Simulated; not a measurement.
# LiHgS: which structure is lowest, part 4 of 4

Aim: relax 2 candidate structures of LiHgS by the same steps and rank them by energy.

DFT PBE, scalar-relativistic, plane waves, PAW. The steps go on from the part before.

### 8 Second relaxation (candidate B)

input.yaml reads:

```yaml
crystal:
  lattice:
    - [4.6880626566, 1.0e-10, 0.0]
    - [-2.3440313284, 4.0599813552, 0.0]
    - [0.0, 0.0, 6.5639911929]
  atoms:
    - { symbol: Li, position: [0.0, 0.0, 0.0] }
    - { symbol: Li, position: [0.0, 0.0, 0.5] }
    - { symbol: Hg, position: [0.3333333333, 0.6666666667, 0.25] }
    - { symbol: Hg, position: [0.6666666667, 0.3333333333, 0.75] }
    - { symbol: S, position: [0.3333333333, 0.6666666667, 0.75] }
    - { symbol: S, position: [0.6666666667, 0.3333333333, 0.25] }
basis:
  ecutwfc: 420
kpoints:
  mp_grid: { grid: [12, 12, 6] }
hamiltonian:
  xc: pbe
scf:
  occupations: { method: gaussian, width: 0.1 }
output:
  forces: true
  stress: true
  eigenvalues: true
relax:
  adjacent_minimum: "off"
  f_tol: 0.01
  max_steps: 80
  cell: { stress_tol: 0.05 }
```

On the command line:

```
$ dft run input.yaml --threads 1 --pin off --max-ram 2560MiB --backend cpu --events-out ev --progress --plain --runs-dir out
```

Output:

```text
Warning: RAYON_NUM_THREADS=1 ignored (pool sized by the plan → 1); use --threads N
Engine: dft, x86_64-unknown-linux-gnu
Pseudopotentials: kind: paw
Pseudopotential: Li, paw, valence charge 3, recommended cutoff 420 eV (normal), Li.paw
Pseudopotential: Hg, paw, valence charge 20, recommended cutoff 420 eV (normal), Hg.paw
Pseudopotential: S, paw, valence charge 6, recommended cutoff 420 eV (normal), S.paw
Functional definition: PBE
  parameter kappa = 0.804
  parameter beta = 0.06672455060314922
  exchange = pbe_x(kappa = kappa, mu = beta*pi^2/3)
  correlation = pbe_c(beta = beta)
Crystal: 6 atoms, lattice volume = 124.935 Å³
Basis set: ecut = 420 eV, 2451 PW (Γ), exchange–correlation on 64×64×90 points (8 copies of the dense FFT grid, shifted against one another)
Bands: 35, of which v1, the nominal top of the filled ones, is band 29 counted from 1 (28 counted from 0)
Symmetry: 24 space group operations
Space group: P63/mmc (ITA 194), of the structure as read, at distance tolerance 5.0e-5 Å
k-points: 76 of 864
Non-local potential: Li, projectors of the file, l = 0: 3, l = 1: 2, l = 2: 1
Non-local potential: Hg, projectors of the file, l = 0: 3, l = 1: 2, l = 2: 2, l = 3: 1
Non-local potential: S, projectors of the file, l = 0: 2, l = 1: 2, l = 2: 2
PAW form: soft (Blöchl's): semilocal exchange-correlation on the pseudo side does not see the compensation charge
PAW one-centre angular grid: Li, 110 points (default); XC on 64 Gauss nodes
PAW one-centre angular grid: Hg, 590 points (default); XC on 64 Gauss nodes
PAW one-centre angular grid: S, 110 points (default); XC on 64 Gauss nodes
Initial density: superposition of atomic densities (neutral atoms: chi_scale 0, normalization atom), corrected by the library's trained network
Initial wavefunctions: pseudopotential atomic-orbital guess
Functional: x = pbe(κ = 0.804, μ = 0.2195149727645171), c = pbe(β = 0.06672455060314922)
SCF iter   1: F=—  HF=-29842.105550 eV  |F-HF|=—  |Δ(HF+E_count)|=         —  Δρ=2.38e-3  dr2=9.42e-3  ethr=1.77e-3  ⟨swp⟩=6.5  Hψ=10332  notcnv=0  defer=3
preconditioner: auto → Kerker (q_TF=auto, 2.401 Å⁻¹)  [metal: Δε(μ)=0.028 eV  Ē_g=9.022 eV  σ=0.100 eV  W_gap=0.16  n_scr=22 (ndim 8)  ℏωp=20.5 eV  f_vac=0.000  D(μ)=2.76/eV (n_scr^D=22)]
SCF iter   2: F=—  HF=-29842.106100 eV  |F-HF|=—  |Δ(HF+E_count)|=   5.49e-4  Δρ=1.46e-3  dr2=4.25e-3  ethr=1.62e-5  ⟨swp⟩=2.6  Hψ=4529  notcnv=0  defer=9
SCF iter   3: F=—  HF=-29842.105355 eV  |F-HF|=—  |Δ(HF+E_count)|=   7.45e-4  Δρ=3.98e-4  dr2=5.20e-4  ethr=7.33e-6  ⟨swp⟩=2.2  Hψ=3610  notcnv=0  defer=9
SCF iter   4: F=—  HF=-29842.105276 eV  |F-HF|=—  |Δ(HF+E_count)|=   7.87e-5  Δρ=1.71e-4  dr2=1.01e-4  ethr=8.97e-7  ⟨swp⟩=2.1  Hψ=3075  notcnv=0  defer=10
SCF iter   5: F=—  HF=-29842.105260 eV  |F-HF|=—  |Δ(HF+E_count)|=   1.65e-5  Δρ=5.71e-5  dr2=6.72e-6  ethr=1.74e-7  ⟨swp⟩=2.1  Hψ=3113  notcnv=0  defer=10
SCF iter   6: F=—  HF=-29842.105311 eV  |F-HF|=—  |Δ(HF+E_count)|=   5.15e-5  Δρ=1.35e-5  dr2=2.85e-7  ethr=1.16e-8  ⟨swp⟩=2.1  Hψ=3303  notcnv=0  defer=10
SCF iter   7: F=-29842.105312 eV  HF=-29842.105312 eV  |F-HF|=1.09e-8  |Δ(HF+E_count)|=   1.28e-7  Δρ=3.51e-6  dr2=1.74e-8  ethr=1.72e-10  ⟨swp⟩=8.2  Hψ=11547  notcnv=0
SCF 1 converged in 7 iterations: F = -29842.105312 eV  dr2 = 1.74e-8
relax step   1: F+E_penalty+E_count = -29842.10531154 eV  Δ(F+E_penalty+E_count) = +0.000e0 eV  max|allowed force component| = 1.496e-16 eV/Å  Δτ_max = 0.0000 Å  P = +0.005 GPa  Ω = 124.935 Å³  (7 SCF iters, dr2 threshold 1.00e-7 eV, accepted)
Initial density: handed on by an earlier stage of this run
Initial wavefunctions: pseudopotential atomic-orbital guess (no wavefunctions were taken with the density)
iter 1 solved again at ethr=6.34e-8 eV; its pass at ethr=3.10e-3 eV (dr2=3.68e-5 eV) is discarded
SCF iter   1: F=—  HF=-29842.105258 eV  |F-HF|=—  |Δ(HF+E_count)|=         —  Δρ=3.58e-6  dr2=1.71e-8  ethr=6.34e-8  ⟨swp⟩=3.0  Hψ=17319  notcnv=0
preconditioner: auto → Kerker (q_TF=auto, 2.401 Å⁻¹)  [metal: Δε(μ)=0.022 eV  Ē_g=9.057 eV  σ=0.100 eV  W_gap=0.12  n_scr=22 (ndim 8)  ℏωp=20.5 eV  f_vac=0.000  D(μ)=2.77/eV (n_scr^D=22)]
SCF iter   2: F=—  HF=-29842.105312 eV  |F-HF|=—  |Δ(HF+E_count)|=   5.32e-5  Δρ=2.47e-6  dr2=9.08e-9  ethr=2.95e-11  ⟨swp⟩=2.3  Hψ=4334  notcnv=0
SCF iter   3: F=—  HF=-29842.105312 eV  |F-HF|=—  |Δ(HF+E_count)|=   6.48e-9  Δρ=6.15e-7  dr2=2.95e-10  ethr=1.57e-11  ⟨swp⟩=2.0  Hψ=4117  notcnv=0
SCF iter   4: F=-29842.105312 eV  HF=-29842.105312 eV  |F-HF|=8.73e-11  |Δ(HF+E_count)|=  5.97e-10  Δρ=2.17e-7  dr2=3.19e-11  ethr=1.00e-12  ⟨swp⟩=5.5  Hψ=10544  notcnv=0
SCF 2 converged in 4 iterations: F = -29842.105312 eV  dr2 = 3.19e-11
relax step   2: F+E_penalty+E_count = -29842.10531155 eV  Δ(F+E_penalty+E_count) = -2.852e-9 eV  max|allowed force component| = 1.634e-16 eV/Å  Δτ_max = 0.0000 Å  P = +0.005 GPa  Ω = 124.935 Å³  stress off target by 2.23e-2 GPa  SCF on the basis re-selected at this cell (its energy is not comparable with the rows above)  (4 SCF iters)
basis re-selected at this cell: Δ(F+E_penalty+E_count) = -2.852e-9 eV, ΔP = -0.000 GPa vs the last step (what re-selecting the basis moved, of the pressure what is left beyond the Pulay correction that the steps carried, after the strain that the cell walked since its last selection, with what the two solves' SCF thresholds leave and, on support functions, any second-order correction that the steps lacked; it is no measure of the basis error at this ecutwfc). This SCF's stress stands 2.23e-2 GPa from its target on what of the cell is left free (relax.cell.stress_tol is 5.00e-2 GPa) and its largest allowed force component is 1.63e-16 eV/Å (relax.f_tol is 1.00e-2 eV/Å): within both
SCF converged after 4 iterations
Free energy (F): -29842.105312 eV
Harris-Foulkes:  -29842.105312 eV  (|F-HF|=8.73e-11)
Internal energy: -29842.091477 eV  (E = F + TS)
E sigma→0 (E₀):  -29842.098394 eV
Entropy (-TS):   -0.013835 eV (-2.306 meV/atom)
Fermi energy:    8.330893 eV
--- Per-component energies (eV) ---
  E_band       = -1166.208380
  E_kinetic    = 1460.431660
  E_local      = -7173.416549  (includes V_loc(G=0)·N_el)
  E_nonlocal   = 135.931542
  E_hartree    = 3027.659668
  E_xc         = -655.391519
  E_vxc        = -725.589050  (∫ρ·V_xc dr)
  E_paw        = -21131.433969  (= ΣΔE_a)
  E_vpaw       = -918.887039  (= ΣTr[D̂ρ^β])
  E_aug_tail   = 0.001807  (compensation charges beyond the density's cutoff)
  E_ewald      = -5505.874115
  E_smearing   = -0.013835  (= −TS)
  E_closure    = 0.000000  (closes the sum)
  Σ components = -29842.105312   (vs F -29842.105312, Δ=0.00e0)
--- Forces (eV/Å), atoms counted from 1 ---
  atom   1  Li     0.00000000     0.00000000    -0.00000000
  atom   2  Li     0.00000000     0.00000000     0.00000000
  atom   3  Hg    -0.00000000     0.00000000     0.00000000
  atom   4  Hg     0.00000000    -0.00000000     0.00000000
  atom   5  S      0.00000000     0.00000000     0.00000000
  atom   6  S     -0.00000000    -0.00000000     0.00000000
  max |Σ_I F_I| component: 1.11e-16 eV/Å
--- Stress (GPa, compression-positive) ---
       -0.003337      -0.000000       0.000000
        0.000000      -0.003337       0.000000
        0.000000       0.000000       0.022255
  P = ⅓ Tr σ = 0.0052 GPa (0.052 kbar)
--- Band table (eV; the first three rows and the last of 76) ---
  k-point 0: bands = ["-106.6653", "-106.6653", "-55.1305", "-55.1305", "-55.1304", "-55.1304", "-55.0880", "-55.0876", "-39.3142", "-39.3118", "-5.0445", "-4.6087", "0.8100", "0.8100", "0.8281", "0.8281", "1.3696", "1.3696", "1.4455", "1.5304", "1.5304", "1.9104", "3.7950", "5.3300", "5.5058", "6.0155", "6.0155", "6.4229", "6.5614", "6.5614", "10.7305", "10.7305", "12.5565", "12.5565", "13.0800"]
  k-point 1: bands = ["-106.6653", "-106.6653", "-55.1305", "-55.1305", "-55.1304", "-55.1304", "-55.0880", "-55.0877", "-39.3141", "-39.3119", "-5.0135", "-4.6352", "0.8057", "0.8057", "0.8221", "0.8221", "1.3859", "1.3859", "1.4295", "1.5244", "1.5244", "1.7841", "3.9044", "5.0431", "5.7573", "6.0572", "6.0572", "6.5324", "6.5324", "6.7828", "10.7454", "10.7454", "12.1213", "12.1213", "12.6572"]
  k-point 2: bands = ["-106.6653", "-106.6653", "-55.1305", "-55.1305", "-55.1304", "-55.1304", "-55.0879", "-55.0877", "-39.3136", "-39.3124", "-4.9297", "-4.7102", "0.7989", "0.7989", "0.8091", "0.8091", "1.4059", "1.4256", "1.4256", "1.5048", "1.5048", "1.5678", "4.1044", "4.6381", "6.1688", "6.1688", "6.4137", "6.4460", "6.4460", "7.2283", "10.8345", "10.8345", "11.5188", "11.5188", "12.0923"]
  k-point 75: bands = ["-106.6653", "-106.6653", "-55.1305", "-55.1305", "-55.1305", "-55.1305", "-55.0878", "-55.0878", "-39.3130", "-39.3130", "-4.5017", "-4.5017", "1.1315", "1.1315", "1.1448", "1.1448", "1.1992", "1.1992", "1.3782", "1.3782", "1.6717", "1.6717", "2.5567", "2.5567", "4.0365", "4.0365", "6.6001", "6.6001", "9.8746", "9.8746", "9.8749", "9.8749", "11.9274", "11.9274", "13.1155"]
--- Relaxed structure (1 steps of the walk, 1 accepted, 1 SCFs on fresh bases) ---
  F+E_penalty+E_count = -29842.10531155 eV   max|allowed force component| = 1.634e-16 eV/Å   (the final SCF, on the basis selected at the relaxed cell)
  cell:  # Å, volume = 124.9354 Å³
    - [4.688062656658449, 1.0773506324825676e-10, 0.0]
    - [-2.344031328422526, 4.0599813551455135, 0.0]
    - [0.0, 0.0, 6.5639911929]
  atoms:
    - { symbol: Li, position: [0.0, 0.0, 0.0] }
    - { symbol: Li, position: [0.0, 0.0, 0.49999999999999994] }
    - { symbol: Hg, position: [0.3333333333333333, 0.6666666666666666, 0.24999999999999997] }
    - { symbol: Hg, position: [0.6666666666666666, 0.3333333333333333, 0.75] }
    - { symbol: S, position: [0.3333333333333333, 0.6666666666666666, 0.75] }
    - { symbol: S, position: [0.6666666666666666, 0.3333333333333333, 0.24999999999999997] }
```

Run time: 16 s. Hardware: 1 thread of Intel Xeon 6975P-C (Granite Rapids), shared host; peak memory 0.57 GiB.

Relaxation path:

```
step  energy from step 1 (eV/cell)  largest force component (eV/Å)  pressure (GPa)  volume (Å³)
   1                        0.0000                          0.0000            0.01       124.94
   2                        0.0000                          0.0000            0.01       124.94
```

Step 1 is the start. Step 2 repeats the geometry before it on a plane-wave basis chosen anew for that cell, so its energy need not be comparable with the rows above.

|  | before | after | change |
| --- | --- | --- | --- |
| a (Å) | 4.688 | 4.688 | 0.0 % |
| b (Å) | 4.688 | 4.688 | 0.0 % |
| c (Å) | 6.564 | 6.564 | 0.0 % |
| volume (Å³/atom) | 20.82 | 20.82 | 0.0 % |
| shortest distance (Å) | 2.707 | 2.707 | 0.0 % |
| space group (0.01 Å) | P6_3/mmc | P6_3/mmc | same |

Forces and stress were held to the start's 24 operations: a distortion of lower symmetry was not tested.

### 9 Changing settings: ecutwfc 350 eV

Edit input.yaml of step 8 so:

```diff
@@ -2,4 +2,4 @@
   lattice:
-    - [4.6880626566, 1.0e-10, 0.0]
-    - [-2.3440313284, 4.0599813552, 0.0]
+    - [4.6880626567, 1.0e-10, 0.0]
+    - [-2.3440313284, 4.0599813551, 0.0]
     - [0.0, 0.0, 6.5639911929]
@@ -13,3 +13,3 @@
 basis:
-  ecutwfc: 420
+  ecutwfc: "350 eV"
 kpoints:
@@ -22,8 +22,3 @@
   forces: true
+  eigenvalues: true
   stress: true
-  eigenvalues: true
-relax:
-  adjacent_minimum: "off"
-  f_tol: 0.01
-  max_steps: 80
-  cell: { stress_tol: 0.05 }
```

On the command line:

```
$ dft run input.yaml --threads 1 --pin off --max-ram 2560MiB --backend cpu --events-out ev --progress --plain --runs-dir out
```

Output, shortened:

```text
Warning: basis.ecutwfc = 350 eV is below the records' recommended 420 eV, and the density's cutoff is lower with it unless basis.ecutrho_ratio is high enough to keep the records' density cutoff: compare with a run at a higher cutoff
Warning: RAYON_NUM_THREADS=1 ignored (pool sized by the plan → 1); use --threads N
[...]
[... 3 set-up lines as earlier in the session ...]
[...]
--- Forces (eV/Å), atoms counted from 1 ---
  atom   1  Li    -0.00000000     0.00000000     0.00000000
  atom   2  Li    -0.00000000    -0.00000000     0.00000000
  atom   3  Hg    -0.00000000     0.00000000     0.00000000
  atom   4  Hg     0.00000000    -0.00000000     0.00000000
  atom   5  S     -0.00000000     0.00000000     0.00000000
  atom   6  S      0.00000000    -0.00000000     0.00000000
[...]
--- Stress (GPa, compression-positive) ---
        0.006085       0.000000       0.000000
       -0.000000       0.006085       0.000000
        0.000000       0.000000       0.017394
  P = ⅓ Tr σ = 0.0099 GPa (0.099 kbar)
--- Band table (eV; the first three rows and the last of 76) ---
[...]
```

It took 5.7 s on 1 thread of Intel Xeon 6975P-C (Granite Rapids), shared host; peak memory 0.53 GiB.

```tsv
run	ending	energy change	pressure (GPa)	gap (eV)	force (eV/Å)	cycles	time
step 8	converged	0	0.0	0.00	0.00	-	16 s
variant	converged	+2.0 meV/atom	0.0	0.00	0.00	7	5.7 s
```

Changing the cutoff moves the energy by +2.0 meV/atom. The lower cutoff gives the higher energy: the smaller basis describes the state less well. The log warns that the cutoff is under what these potentials recommend, so the shift is basis error.

### 10 What came out

This closing draws on all 4 parts.

Formation energies count from the elements, computed with the same settings in runs not shown here.

```
candidate                            start  space group at the end  atoms  volume (Å³/atom)  energy above the lowest (meV/atom)  gap on the mesh (eV)  formation energy (eV/atom)
        A     MnVAs type (P4/nmm, No. 129)                  P4/nmm      6             20.31                                 0.0                  0.00                      -0.348
        B  CrCoGe type (P6_3/mmc, No. 194)                P6_3/mmc      6             20.82                                60.7                  0.00                      -0.287
```

**Reading.** A (P4/nmm) is lowest, 61 meV/atom under B. Other structures, not tried here, may lie lower. With -0.35 eV/atom the lowest lies under the elements, which doesn't yet make it stable against other compounds of them. Spin-orbit coupling is left out for Hg.
